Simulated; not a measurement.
This script for the interaction energy of a dimer with the counterpoise correction of CH₄OSi, SMILES CO[SiH] with the program through its Python package holds a mistake.

`dimer.py`
```python
"""Interaction energy of two CH4OSi molecules, with the counterpoise correction."""

import dft as az

FIRST = [
    ("C", (-0.5173, 0.3747, -0.37)),
    ("O", (-0.5758, -0.7725, 0.3931)),
    ("Si", (0.7624, -1.1714, 1.2395)),
    ("H", (-1.473, 0.5327, -0.8591)),
    ("H", (0.1907, 0.3637, -1.1929)),
    ("H", (-0.3999, 1.3183, 0.2446)),
    ("H", (2.0131, -0.6457, 0.5446)),
]
SECOND = [
    ("C", (1.3468, 2.7864, 2.7085)),
    ("O", (2.6223, 3.2383, 2.9747)),
    ("Si", (3.2561, 2.8603, 4.4312)),
    ("H", (1.0585, 3.0869, 1.7065)),
    ("H", (0.5575, 3.1933, 3.333)),
    ("H", (1.2714, 1.658, 2.655)),
    ("H", (2.1526, 2.6935, 5.4695)),
]

def energy(atoms, ghosts=()):
    molecule = az.Crystal.molecule()
    for symbol, xyz in atoms:
        molecule = molecule.atom(symbol, xyz)
    calc = (
        molecule.calculation()
        .basis(gaussian="def2-SVPD")
        .functional("pbe0")
    )
    deck = calc.input()
    if ghosts:
        deck = deck.set(az.key.basis.gaussian.ghost_atoms, [{"symbol": s, "position_ang": list(xyz)} for s, xyz in ghosts])
    return az.Session.from_dict(deck).execute().report["free_energy_ev"]


def main() -> None:
    # monomers in their own basis and in the basis of the dimer
    both = energy(FIRST + SECOND)
    alone = energy(FIRST) + energy(SECOND)
    ghosted = energy(FIRST, SECOND) + energy(SECOND, FIRST)
    print(f"dimer {both:.6f} eV")
    print(f"interaction, uncorrected   {96.485332 * (both - alone):8.3f} kJ/mol")
    print(f"interaction, counterpoise  {96.485332 * (both - ghosted):8.3f} kJ/mol")
    print(f"basis-set superposition    {96.485332 * (alone - ghosted):8.3f} kJ/mol")


if __name__ == "__main__":
    main()
```

`python dimer.py` gives:
```text
Traceback (most recent call last):
  File "dimer.py", line 51, in <module>
    main()
    ~~~~^^
  File "dimer.py", line 41, in main
    both = energy(FIRST + SECOND)
  File "dimer.py", line 36, in energy
    return az.Session.from_dict(deck).execute().report["free_energy_ev"]
           ^^^^^^^^^^^^^^^^^^^^^^^^^^^^^^^^^^
  ...
AttributeError: 'dft.Session' object has no attribute 'execute'
```
(Library frames cut from the traceback.)

Why does it end like this?

The fault: a session has to be planned before it's executed. The change:

```diff
--- before
+++ after
@@ -35,3 +35,3 @@
         deck = deck.set(az.key.basis.gaussian.ghost_atoms, [{"symbol": s, "position_ang": list(xyz)} for s, xyz in ghosts])
-    return az.Session.from_dict(deck).execute().report["free_energy_ev"]
+    return az.Session.from_dict(deck).plan().execute().report["free_energy_ev"]
```

After the fix:

`python dimer.py` gives:
```text
dimer -22027.901979 eV
interaction, uncorrected     -1.922 kJ/mol
interaction, counterpoise     0.500 kJ/mol
basis-set superposition       2.422 kJ/mol
```

Caveats:
- Total energies depend on the basis set; only differences at equal settings carry meaning.
- The dimer is a generated trial pose of unrelaxed monomers, not a minimum, so the figure is no binding energy, and the basis set is small.
- This level lacks the dispersion part of the attraction (electrostatics and induction are there), which can decide the sign where the interaction is weak.
- Run time: 26 s on 1 thread of Arm Neoverse V2 (shared host), peak memory 0.47 GiB.

(Lines on the test bed's own set-up are left out of the output.)
